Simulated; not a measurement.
# Ga3Mo: a trial structure relaxed, part 3 of 4

Aim: relax Ga3Mo from this start, A15 type (Pm-3n, No. 223), and see where it ends.

DFT PBE, scalar-relativistic, plane waves, PAW. Earlier steps stand in the parts before.

**4. Full relaxation (candidate A)**

input.yaml reads:

```yaml
crystal:
  lattice:
    - [5.0491788616, 0.0, 0.0]
    - [0.0, 5.0491788616, 0.0]
    - [0.0, 0.0, 5.0491788616]
  atoms:
    - { symbol: Ga, position: [0.0, 0.5, 0.25] }
    - { symbol: Ga, position: [0.0, 0.5, 0.75] }
    - { symbol: Ga, position: [0.25, 0.0, 0.5] }
    - { symbol: Ga, position: [0.75, 0.0, 0.5] }
    - { symbol: Ga, position: [0.5, 0.75, 0.0] }
    - { symbol: Ga, position: [0.5, 0.25, 0.0] }
    - { symbol: Mo, position: [0.0, 0.0, 0.0] }
    - { symbol: Mo, position: [0.5, 0.5, 0.5] }
basis:
  ecutwfc: 420
kpoints:
  mp_grid: { grid: [8, 8, 8] }
hamiltonian:
  xc: pbe
scf:
  occupations: { method: gaussian, width: 0.1 }
output:
  forces: true
  stress: true
  eigenvalues: true
relax:
  adjacent_minimum: "off"
  f_tol: 0.01
  max_steps: 80
  cell: { stress_tol: 0.05 }
```

Command:

```bash
$ dft run input.yaml --threads 1 --pin off --max-ram 2560MiB --backend cpu --events-out ev --progress --plain --runs-dir out
```

Output:

```text
Warning: RAYON_NUM_THREADS=1 ignored (pool sized by the plan → 1); use --threads N
Engine: dft, x86_64-unknown-linux-gnu
Pseudopotentials: kind: paw
Pseudopotential: Ga, paw, valence charge 13, recommended cutoff 420 eV (normal), Ga.paw
Pseudopotential: Mo, paw, valence charge 14, recommended cutoff 420 eV (normal), Mo.paw
Functional definition: PBE
  parameter kappa = 0.804
  parameter beta = 0.06672455060314922
  exchange = pbe_x(kappa = kappa, mu = beta*pi^2/3)
  correlation = pbe_c(beta = beta)
Crystal: 8 atoms, lattice volume = 128.725 Å³
Basis set: ecut = 420 eV, 2517 PW (Γ), exchange–correlation on 72×72×72 points (8 copies of the dense FFT grid, shifted against one another)
Bands: 64, of which v1, the nominal top of the filled ones, is band 53 counted from 1 (52 counted from 0)
Symmetry: 48 space group operations
Space group: Pm-3n (ITA 223), of the structure as read, at distance tolerance 5.0e-5 Å
k-points: 35 of 512
Non-local potential: Ga, projectors of the file, l = 0: 2, l = 1: 2, l = 2: 3, l = 3: 1
Non-local potential: Mo, projectors of the file, l = 0: 3, l = 1: 2, l = 2: 2, l = 3: 1
PAW form: soft (Blöchl's): semilocal exchange-correlation on the pseudo side does not see the compensation charge
PAW one-centre angular grid: Ga, 590 points (default); XC on 64 Gauss nodes
PAW one-centre angular grid: Mo, 590 points (default); XC on 64 Gauss nodes
Initial density: superposition of atomic densities (neutral atoms: chi_scale 0, normalization atom), corrected by the library's trained network
Initial wavefunctions: pseudopotential atomic-orbital guess
Functional: x = pbe(κ = 0.804, μ = 0.2195149727645171), c = pbe(β = 0.06672455060314922)
SCF iter   1: F=—  HF=-32608.882070 eV  |F-HF|=—  |Δ(HF+E_count)|=         —  Δρ=6.75e-3  dr2=1.10e-1  ethr=1.77e-3  ⟨swp⟩=5.7  Hψ=7280  notcnv=0  defer=10
preconditioner: auto → Kerker (q_TF=auto, 2.641 Å⁻¹)  [metal: Δε(μ)=0.022 eV  Ē_g=13.856 eV  σ=0.100 eV  W_gap=0.12  n_scr=32 (ndim 8)  ℏωp=31.0 eV  f_vac=0.000  D(μ)=13.36/eV (n_scr^D=178)]
SCF iter   2: F=—  HF=-32608.874681 eV  |F-HF|=—  |Δ(HF+E_count)|=   7.39e-3  Δρ=4.01e-3  dr2=3.61e-2  ethr=1.03e-4  ⟨swp⟩=1.0  Hψ=2590  notcnv=0  defer=10
SCF iter   3: F=—  HF=-32608.869902 eV  |F-HF|=—  |Δ(HF+E_count)|=   4.78e-3  Δρ=8.21e-4  dr2=8.42e-4  ethr=3.41e-5  ⟨swp⟩=2.0  Hψ=2427  notcnv=0  defer=10
SCF iter   4: F=—  HF=-32608.869459 eV  |F-HF|=—  |Δ(HF+E_count)|=   4.43e-4  Δρ=3.51e-4  dr2=1.19e-4  ethr=7.95e-7  ⟨swp⟩=2.1  Hψ=3687  notcnv=0  defer=10
SCF iter   5: F=—  HF=-32608.869436 eV  |F-HF|=—  |Δ(HF+E_count)|=   2.35e-5  Δρ=9.96e-5  dr2=9.99e-6  ethr=1.12e-7  ⟨swp⟩=2.0  Hψ=3702  notcnv=0  defer=10
SCF iter   6: F=—  HF=-32608.869392 eV  |F-HF|=—  |Δ(HF+E_count)|=   4.40e-5  Δρ=1.69e-5  dr2=2.20e-7  ethr=9.43e-9  ⟨swp⟩=3.0  Hψ=4245  notcnv=0  defer=10
SCF iter   7: F=-32608.869392 eV  HF=-32608.869392 eV  |F-HF|=1.23e-8  |Δ(HF+E_count)|=   8.21e-9  Δρ=3.12e-6  dr2=1.97e-8  ethr=9.43e-11  ⟨swp⟩=8.3  Hψ=8185  notcnv=0
SCF 1 converged in 7 iterations: F = -32608.869392 eV  dr2 = 1.97e-8
relax step   1: F+E_penalty+E_count = -32608.86939184 eV  Δ(F+E_penalty+E_count) = +0.000e0 eV  max|allowed force component| = 3.715e-17 eV/Å  Δτ_max = 0.0000 Å  P = -0.284 GPa  Ω = 128.725 Å³  (7 SCF iters, dr2 threshold 1.00e-7 eV, accepted)
Crystal: 8 atoms, lattice volume = 128.234 Å³
Initial density: handed on by an earlier stage of this run
Initial wavefunctions: those handed on with the density
iter 1 solved again at ethr=4.99e-8 eV; its pass at ethr=3.10e-3 eV (dr2=5.29e-5 eV) is discarded
SCF iter   1: F=—  HF=-32608.869798 eV  |F-HF|=—  |Δ(HF+E_count)|=         —  Δρ=1.83e-4  dr2=5.17e-5  ethr=4.99e-8  ⟨swp⟩=2.0  Hψ=9095  notcnv=0
preconditioner: auto → Kerker (q_TF=auto, 2.643 Å⁻¹)  [metal: Δε(μ)=0.025 eV  Ē_g=13.806 eV  σ=0.100 eV  W_gap=0.14  n_scr=32 (ndim 8)  ℏωp=31.1 eV  f_vac=0.000  D(μ)=12.60/eV (n_scr^D=170)]
SCF iter   2: F=—  HF=-32608.869747 eV  |F-HF|=—  |Δ(HF+E_count)|=   5.15e-5  Δρ=1.11e-4  dr2=1.83e-5  ethr=4.88e-8  ⟨swp⟩=1.0  Hψ=2240  notcnv=0
SCF iter   3: F=—  HF=-32608.869745 eV  |F-HF|=—  |Δ(HF+E_count)|=   1.89e-6  Δρ=2.50e-5  dr2=6.25e-7  ethr=1.73e-8  ⟨swp⟩=3.0  Hψ=3913  notcnv=0
iter 4 did not close the SCF: its close was put off for the readings that it lacked (scf_convergence_deferred on its scf_iter line)
SCF iter   4: F=-32608.869744 eV  HF=-32608.869744 eV  |F-HF|=3.90e-8  |Δ(HF+E_count)|=   6.94e-7  Δρ=1.16e-5  dr2=6.77e-8  ethr=5.89e-10  ⟨swp⟩=2.0  Hψ=3655  notcnv=0
iter 5 did not close the SCF: its close was put off for the readings that it lacked (scf_convergence_deferred on its scf_iter line)
SCF iter   5: F=-32608.869744 eV  HF=-32608.869744 eV  |F-HF|=1.80e-9  |Δ(HF+E_count)|=   4.91e-8  Δρ=2.41e-6  dr2=3.57e-9  ethr=6.38e-11  ⟨swp⟩=2.0  Hψ=3499  notcnv=0
SCF iter   6: F=-32608.869744 eV  HF=-32608.869744 eV  |F-HF|=9.82e-11  |Δ(HF+E_count)|=  8.51e-10  Δρ=3.18e-7  dr2=6.04e-11  ethr=3.37e-12  ⟨swp⟩=1.9  Hψ=6462  notcnv=0
SCF 2 converged in 6 iterations: F = -32608.869744 eV  dr2 = 6.04e-11
relax step   2: F+E_penalty+E_count = -32608.86974409 eV  Δ(F+E_penalty+E_count) = -3.523e-4 eV  max|allowed force component| = 2.288e-16 eV/Å  Δτ_max = 0.0000 Å  P = +0.172 GPa  Ω = 128.234 Å³  energy of the carried Pulay correction = +1.783e-4 eV  (6 SCF iters, dr2 threshold 2.02e-7 eV, accepted)
Crystal: 8 atoms, lattice volume = 128.419 Å³
iter 1 solved again at ethr=6.95e-9 eV; its pass at ethr=3.10e-3 eV (dr2=7.37e-6 eV) is discarded
SCF iter   1: F=—  HF=-32608.869823 eV  |F-HF|=—  |Δ(HF+E_count)|=         —  Δρ=6.95e-5  dr2=7.50e-6  ethr=6.95e-9  ⟨swp⟩=2.0  Hψ=8986  notcnv=0
preconditioner: auto → Kerker (q_TF=auto, 2.642 Å⁻¹)  [metal: Δε(μ)=0.025 eV  Ē_g=13.800 eV  σ=0.100 eV  W_gap=0.14  n_scr=32 (ndim 8)  ℏωp=31.1 eV  f_vac=0.000  D(μ)=12.62/eV (n_scr^D=170)]
SCF iter   2: F=—  HF=-32608.869776 eV  |F-HF|=—  |Δ(HF+E_count)|=   4.73e-5  Δρ=4.21e-5  dr2=2.66e-6  ethr=6.95e-9  ⟨swp⟩=1.0  Hψ=2240  notcnv=0
SCF iter   3: F=—  HF=-32608.869776 eV  |F-HF|=—  |Δ(HF+E_count)|=   2.81e-7  Δρ=9.54e-6  dr2=9.13e-8  ethr=2.51e-9  ⟨swp⟩=3.0  Hψ=3912  notcnv=0
iter 4 did not close the SCF: its close was put off for the readings that it lacked (scf_convergence_deferred on its scf_iter line)
SCF iter   4: F=-32608.869776 eV  HF=-32608.869776 eV  |F-HF|=6.11e-9  |Δ(HF+E_count)|=   1.05e-7  Δρ=4.46e-6  dr2=9.82e-9  ethr=8.62e-11  ⟨swp⟩=2.0  Hψ=3665  notcnv=0
iter 5 did not close the SCF: its close was put off for the readings that it lacked (scf_convergence_deferred on its scf_iter line)
SCF iter   5: F=-32608.869776 eV  HF=-32608.869776 eV  |F-HF|=2.76e-10  |Δ(HF+E_count)|=   7.57e-9  Δρ=9.38e-7  dr2=5.17e-10  ethr=9.27e-12  ⟨swp⟩=2.0  Hψ=3501  notcnv=0
SCF iter   6: F=-32608.869776 eV  HF=-32608.869776 eV  |F-HF|=1.82e-11  |Δ(HF+E_count)|=  1.24e-10  Δρ=1.22e-7  dr2=8.48e-12  ethr=1.00e-12  ⟨swp⟩=1.1  Hψ=6249  notcnv=0
SCF 3 converged in 6 iterations: F = -32608.869776 eV  dr2 = 8.48e-12
relax step   3: F+E_penalty+E_count = -32608.86977556 eV  Δ(F+E_penalty+E_count) = -3.146e-5 eV  max|allowed force component| = 1.853e-16 eV/Å  Δτ_max = 0.0000 Å  P = -0.001 GPa  Ω = 128.419 Å³  energy of the carried Pulay correction = +1.111e-4 eV  (6 SCF iters, dr2 threshold 7.42e-8 eV, accepted)
Initial wavefunctions: pseudopotential atomic-orbital guess (no wavefunctions were taken with the density)
iter 1 solved again at ethr=4.19e-9 eV; its pass at ethr=3.10e-3 eV (dr2=4.44e-6 eV) is discarded
SCF iter   1: F=—  HF=-32608.869655 eV  |F-HF|=—  |Δ(HF+E_count)|=         —  Δρ=5.37e-6  dr2=1.06e-8  ethr=4.19e-9  ⟨swp⟩=4.0  Hψ=14157  notcnv=0
preconditioner: auto → Kerker (q_TF=auto, 2.642 Å⁻¹)  [metal: Δε(μ)=0.026 eV  Ē_g=13.800 eV  σ=0.100 eV  W_gap=0.14  n_scr=32 (ndim 8)  ℏωp=31.1 eV  f_vac=0.000  D(μ)=12.62/eV (n_scr^D=170)]
SCF iter   2: F=—  HF=-32608.869608 eV  |F-HF|=—  |Δ(HF+E_count)|=   4.65e-5  Δρ=5.36e-6  dr2=1.62e-8  ethr=9.99e-12  ⟨swp⟩=2.1  Hψ=4098  notcnv=0
SCF iter   3: F=—  HF=-32608.869608 eV  |F-HF|=—  |Δ(HF+E_count)|=  8.37e-10  Δρ=1.88e-6  dr2=1.98e-9  ethr=9.99e-12  ⟨swp⟩=2.0  Hψ=3490  notcnv=0
SCF iter   4: F=—  HF=-32608.869608 eV  |F-HF|=—  |Δ(HF+E_count)|=   1.40e-9  Δρ=2.62e-7  dr2=5.96e-11  ethr=1.87e-12  ⟨swp⟩=2.0  Hψ=3647  notcnv=0
iter 5 did not close the SCF: its close was put off for the readings that it lacked (scf_convergence_deferred on its scf_iter line)
SCF iter   5: F=-32608.869608 eV  HF=-32608.869608 eV  |F-HF|=0.00e0  |Δ(HF+E_count)|=  1.38e-10  Δρ=6.14e-8  dr2=3.48e-12  ethr=1.00e-12  ⟨swp⟩=1.0  Hψ=2240  notcnv=0
SCF iter   6: F=-32608.869608 eV  HF=-32608.869608 eV  |F-HF|=0.00e0  |Δ(HF+E_count)|=  3.64e-12  Δρ=1.22e-8  dr2=1.53e-13  ethr=1.00e-12  ⟨swp⟩=2.2  Hψ=6213  notcnv=0
SCF 4 converged in 6 iterations: F = -32608.869608 eV  dr2 = 1.53e-13
relax step   4: F+E_penalty+E_count = -32608.86960799 eV  Δ(F+E_penalty+E_count) = +1.676e-4 eV  max|allowed force component| = 1.946e-16 eV/Å  Δτ_max = 0.0000 Å  P = +0.000 GPa  Ω = 128.419 Å³  stress off target by 4.00e-4 GPa  SCF on the basis re-selected at this cell (its energy is not comparable with the rows above)  (6 SCF iters)
basis re-selected at this cell: Δ(F+E_penalty+E_count) = +1.676e-4 eV, ΔP = +0.001 GPa vs the last step (what re-selecting the basis moved, of the pressure what is left beyond the Pulay correction that the steps carried, after the strain that the cell walked since its last selection, with what the two solves' SCF thresholds leave and, on support functions, any second-order correction that the steps lacked; it is no measure of the basis error at this ecutwfc). This SCF's stress stands 4.00e-4 GPa from its target on what of the cell is left free (relax.cell.stress_tol is 5.00e-2 GPa) and its largest allowed force component is 1.95e-16 eV/Å (relax.f_tol is 1.00e-2 eV/Å): within both
SCF converged after 6 iterations
Free energy (F): -32608.869608 eV
Harris-Foulkes:  -32608.869608 eV  (|F-HF|=0.00e0)
Internal energy: -32608.806501 eV  (E = F + TS)
E sigma→0 (E₀):  -32608.838055 eV
Entropy (-TS):   -0.063107 eV (-7.888 meV/atom)
Fermi energy:    13.789775 eV
--- Per-component energies (eV) ---
  E_band       = -184.227893
  E_kinetic    = 1578.921039
  E_local      = -11655.167397  (includes V_loc(G=0)·N_el)
  E_nonlocal   = 2832.002377
  E_hartree    = 5307.143161
  E_xc         = -783.118645
  E_vxc        = -808.110557  (∫ρ·V_xc dr)
  E_paw        = -18330.567815  (= ΣΔE_a)
  E_vpaw       = -2746.159266  (= ΣTr[D̂ρ^β])
  E_aug_tail   = -0.000443  (compensation charges beyond the density's cutoff)
  E_ewald      = -11558.018778
  E_smearing   = -0.063107  (= −TS)
  E_closure    = 0.000000  (closes the sum)
  Σ components = -32608.869608   (vs F -32608.869608, Δ=0.00e0)
--- Forces (eV/Å), atoms counted from 1 ---
  atom   1  Ga     0.00000000    -0.00000000     0.00000000
  atom   2  Ga    -0.00000000     0.00000000    -0.00000000
  atom   3  Ga     0.00000000    -0.00000000    -0.00000000
  atom   4  Ga    -0.00000000     0.00000000     0.00000000
  atom   5  Ga    -0.00000000     0.00000000     0.00000000
  atom   6  Ga     0.00000000    -0.00000000    -0.00000000
  atom   7  Mo     0.00000000    -0.00000000    -0.00000000
  atom   8  Mo    -0.00000000     0.00000000     0.00000000
  max |Σ_I F_I| component: 8.12e-17 eV/Å
--- Stress (GPa, compression-positive) ---
        0.000400      -0.000000       0.000000
       -0.000000       0.000400       0.000000
        0.000000       0.000000       0.000400
  P = ⅓ Tr σ = 0.0004 GPa (0.004 kbar)
--- Band table (eV; the first three rows and the last of 35) ---
  k-point 0: bands = ["-46.7599", "-46.7592", "-20.8845", "-20.8845", "-20.8845", "-20.8761", "-20.8761", "-20.8761", "-1.2390", "-1.2377", "-1.2377", "-1.0776", "-1.0776", "-1.0776", "-0.9459", "-0.9459", "-0.9459", "-0.9402", "-0.8837", "-0.8726", "-0.8726", "-0.8568", "-0.8568", "-0.8568", "-0.7725", "-0.7725", "-0.7725", "-0.7044", "-0.7044", "-0.6529", "-0.6529", "-0.6529", "-0.6515", "-0.6515", "-0.6515", "-0.5223", "-0.5223", "-0.5223", "2.6301", "6.7510", "6.7510", "9.4070", "9.4070", "9.4070", "11.0224", "11.0224", "11.5209", "11.5351", "11.5351", "11.5351", "13.3194", "13.3194", "13.3194", "14.1189", "14.1189", "14.1189", "16.1920", "16.1920", "16.7588", "16.7588", "16.8714", "16.8714", "16.8714", "20.3137"]
  k-point 1: bands = ["-46.7599", "-46.7593", "-20.8845", "-20.8842", "-20.8842", "-20.8767", "-20.8764", "-20.8764", "-1.2382", "-1.2374", "-1.2102", "-1.0801", "-1.0706", "-1.0706", "-0.9585", "-0.9420", "-0.9420", "-0.9357", "-0.8752", "-0.8709", "-0.8672", "-0.8590", "-0.8590", "-0.8574", "-0.7752", "-0.7724", "-0.7724", "-0.7104", "-0.7081", "-0.6660", "-0.6660", "-0.6525", "-0.6525", "-0.6507", "-0.6485", "-0.5481", "-0.5192", "-0.5192", "2.7286", "6.4721", "6.8349", "9.3937", "9.4404", "9.4404", "10.5876", "11.1215", "11.3140", "11.3140", "11.5946", "11.9590", "13.2420", "13.4202", "13.4202", "14.4543", "14.4543", "14.5288", "15.3440", "16.1709", "16.2011", "16.6597", "16.6597", "16.9600", "17.9514", "20.3061"]
  k-point 2: bands = ["-46.7598", "-46.7593", "-20.8842", "-20.8832", "-20.8832", "-20.8782", "-20.8773", "-20.8773", "-1.2372", "-1.2368", "-1.1314", "-1.0822", "-1.0535", "-1.0535", "-0.9879", "-0.9302", "-0.9302", "-0.9232", "-0.8667", "-0.8623", "-0.8623", "-0.8606", "-0.8580", "-0.8550", "-0.7825", "-0.7722", "-0.7722", "-0.7224", "-0.7168", "-0.7029", "-0.7029", "-0.6528", "-0.6528", "-0.6460", "-0.6431", "-0.6218", "-0.5129", "-0.5129", "3.0223", "5.7748", "7.0869", "9.5408", "9.5457", "9.5457", "9.8277", "10.8624", "10.8624", "11.3997", "11.7673", "12.6721", "13.0261", "13.7145", "13.7145", "13.8589", "15.1674", "15.2179", "15.2179", "16.1085", "16.1631", "16.1631", "16.3979", "17.7220", "18.5596", "20.1212"]
  k-point 34: bands = ["-46.7595", "-46.7595", "-20.8816", "-20.8816", "-20.8816", "-20.8816", "-20.8816", "-20.8816", "-0.9220", "-0.9220", "-0.9220", "-0.9220", "-0.9220", "-0.9220", "-0.9005", "-0.9005", "-0.9005", "-0.9005", "-0.9005", "-0.9005", "-0.8656", "-0.8656", "-0.8656", "-0.8656", "-0.8133", "-0.8133", "-0.7898", "-0.7898", "-0.7898", "-0.7898", "-0.7898", "-0.7898", "-0.7482", "-0.7482", "-0.7482", "-0.7482", "-0.7482", "-0.7482", "6.6419", "6.6419", "6.6419", "6.6419", "6.6419", "6.6419", "9.5468", "9.5468", "12.7080", "12.7080", "12.7080", "12.7080", "13.8395", "13.8395", "13.8395", "13.8395", "13.8395", "13.8395", "18.1837", "18.1837", "18.1837", "18.1837", "18.1837", "18.1837", "19.9312", "19.9312"]
--- Relaxed structure (3 steps of the walk, 3 accepted, 1 SCFs on fresh bases) ---
  F+E_penalty+E_count = -32608.86960799 eV   max|allowed force component| = 1.946e-16 eV/Å   (the final SCF, on the basis selected at the relaxed cell)
  cell:  # Å, volume = 128.4190 Å³
    - [5.045176950717207, -1.8456828633711009e-34, 8.024708101613483e-35]
    - [-4.814824860968089e-35, 5.045176950717207, -2.4074124304840445e-35]
    - [8.024708101613483e-35, -2.4074124304840445e-35, 5.045176950717207]
  atoms:
    - { symbol: Ga, position: [5.363919675914038e-36, 0.5000000000000001, 0.25000000000000006] }
    - { symbol: Ga, position: [-1.7879732253046882e-36, 0.5000000000000001, 0.7500000000000001] }
    - { symbol: Ga, position: [0.25000000000000006, 8.835567688380633e-35, 0.5000000000000001] }
    - { symbol: Ga, position: [0.7500000000000001, -6.421803834219313e-35, 0.5000000000000001] }
    - { symbol: Ga, position: [0.5000000000000001, 0.7500000000000001, -5.587416329077301e-38] }
    - { symbol: Ga, position: [0.5000000000000001, 0.25000000000000006, -6.413112297707416e-36] }
    - { symbol: Mo, position: [-3.3574163897387897e-35, 4.435166917214111e-35, -5.587416329077142e-38] }
    - { symbol: Mo, position: [0.5000000000000001, 0.5000000000000001, 0.5000000000000001] }
```

Run time: 57 s. Hardware: 1 thread of Intel Xeon Platinum 8375C at 2.90GHz (Ice Lake), shared host; peak memory 0.59 GiB.

Step by step:

| step | energy from step 1 (eV/cell) | largest force component (eV/Å) | pressure (GPa) | volume (Å³) |
| --- | --- | --- | --- | --- |
| 1 | 0.0000 | 0.0000 | -0.28 | 128.72 |
| 2 | -0.0004 | 0.0000 | 0.17 | 128.23 |
| 3 | -0.0004 | 0.0000 | 0.00 | 128.42 |
| 4 | -0.0002 | 0.0000 | 0.00 | 128.42 |

Step 1 is the start. Step 4 repeats the geometry before it on a plane-wave basis chosen anew for that cell, so its energy need not be comparable with the rows above.

|  | before | after | change |
| --- | --- | --- | --- |
| a (Å) | 5.049 | 5.045 | -0.1 % |
| b (Å) | 5.049 | 5.045 | -0.1 % |
| c (Å) | 5.049 | 5.045 | -0.1 % |
| volume (Å³/atom) | 16.09 | 16.05 | -0.2 % |
| shortest distance (Å) | 2.525 | 2.523 | -0.1 % |
| space group (0.01 Å) | Pm-3n | Pm-3n | same |

Forces and stress were held to the start's 48 operations: a distortion of lower symmetry was not tested.

**5. Variant: hubbard.sites [{species: Mo, l: d, u_eff: 4.0}], hubbard.double_counting fll, scf.algorithm density_mixing**

Changes to input.yaml since step 4:

```diff
@@ -2,5 +2,5 @@
   lattice:
-    - [5.0491788616, 0.0, 0.0]
-    - [0.0, 5.0491788616, 0.0]
-    - [0.0, 0.0, 5.0491788616]
+    - [5.0451769507, 0.0, 0.0]
+    - [0.0, 5.0451769507, 0.0]
+    - [0.0, 0.0, 5.0451769507]
   atoms:
@@ -20,12 +20,9 @@
   xc: pbe
+  hubbard: { sites: [{ species: Mo, l: d, u_eff: 4.0 }], double_counting: fll }
 scf:
   occupations: { method: gaussian, width: 0.1 }
+  algorithm: density_mixing
 output:
   forces: true
+  eigenvalues: true
   stress: true
-  eigenvalues: true
-relax:
-  adjacent_minimum: "off"
-  f_tol: 0.01
-  max_steps: 80
-  cell: { stress_tol: 0.05 }
```

Command:

```bash
$ dft run input.yaml --threads 1 --pin off --max-ram 2560MiB --backend cpu --events-out ev --progress --plain --runs-dir out
```

Output, cut to the lines that bear on the results:

```text
Warning: RAYON_NUM_THREADS=1 ignored (pool sized by the plan → 1); use --threads N
Ga: projections on atomic orbitals take those of the free atom [Ar] 3d10 4s2 4p1, of charge +0.00 (hamiltonian.pseudopotentials.projection_atoms); the dataset's partial waves leave at most 1.1e-6 of an orbital's norm unspanned inside its sphere
[...]
  atom   5  Ga     0.00000000     0.00000000     0.00000000
  atom   6  Ga     0.00000000    -0.00000000     0.00000000
  atom   7  Mo     0.00000000     0.00000000     0.00000000
  atom   8  Mo     0.00000000    -0.00000000    -0.00000000
[...]
--- Stress (GPa, compression-positive) ---
       -0.527290       0.000000       0.000000
        0.000000      -0.527290       0.000000
        0.000000       0.000000      -0.527290
  P = ⅓ Tr σ = -0.5273 GPa (-5.273 kbar)
--- Band table (eV; the first three rows and the last of 35) ---
[...]
Occupation matrices written to <dir>
```

It took 22 s on 1 thread of Intel Xeon Platinum 8375C at 2.90GHz (Ice Lake), shared host; peak memory 0.75 GiB.

| run | ending | energy change | pressure (GPa) | gap (eV) | force (eV/Å) | cycles | time |
| --- | --- | --- | --- | --- | --- | --- | --- |
| step 4 | converged | 0 | 0.0 | 0.00 | 0.00 | - | 57 s |
| variant | converged | +1.24 eV/atom (U changed: no physical gain or loss) | -0.5 | 0.00 | 0.00 | 11 | 22 s |

Changing the Hubbard U and solver moves the energy by +1.24 eV/atom, and the pressure goes from 0.0 to -0.5 GPa. The U term adds an energy of its own, so the shift says nothing about which run is better.

**6. Reference for the rattle test (candidate A)**

input.yaml reads:

```yaml
crystal:
  lattice:
    - [5.0451769507, 0.0, 0.0]
    - [0.0, 5.0451769507, 0.0]
    - [0.0, 0.0, 5.0451769507]
  atoms:
    - { symbol: Ga, position: [0.0, 0.5, 0.25] }
    - { symbol: Ga, position: [0.0, 0.5, 0.75] }
    - { symbol: Ga, position: [0.25, 0.0, 0.5] }
    - { symbol: Ga, position: [0.75, 0.0, 0.5] }
    - { symbol: Ga, position: [0.5, 0.75, 0.0] }
    - { symbol: Ga, position: [0.5, 0.25, 0.0] }
    - { symbol: Mo, position: [1.0, 0.0, 0.0] }
    - { symbol: Mo, position: [0.5, 0.5, 0.5] }
basis:
  ecutwfc: 420
kpoints:
  mp_grid: { grid: [6, 6, 6] }
hamiltonian:
  xc: pbe
scf:
  occupations: { method: gaussian, width: 0.1 }
output:
  forces: true
  stress: true
  eigenvalues: true
```

Command:

```bash
$ dft run input.yaml --threads 1 --pin off --max-ram 2560MiB --backend cpu --events-out ev --progress --plain --runs-dir out
```

Output, cut to the lines that bear on the results:

```text
Warning: RAYON_NUM_THREADS=1 ignored (pool sized by the plan → 1); use --threads N
[...]
[... 4 set-up lines as earlier in the session ...]
[...]
Crystal: 8 atoms, lattice volume = 128.419 Å³
[...]
  atom   5  Ga    -0.00000000     0.00000000     0.00000000
  atom   6  Ga     0.00000000     0.00000000    -0.00000000
  atom   7  Mo     0.00000000     0.00000000    -0.00000000
  atom   8  Mo     0.00000000    -0.00000000    -0.00000000
[...]
--- Stress (GPa, compression-positive) ---
        0.037881       0.000000       0.000000
        0.000000       0.037881       0.000000
        0.000000       0.000000       0.037881
  P = ⅓ Tr σ = 0.0379 GPa (0.379 kbar)
--- Band table (eV; the first three rows and the last of 20) ---
[...]
```

Run time: 6.9 s. Hardware: 1 thread of Intel Xeon Platinum 8375C at 2.90GHz (Ice Lake), shared host; peak memory 0.5 GiB.

(Part 3 of 4 ends here.)
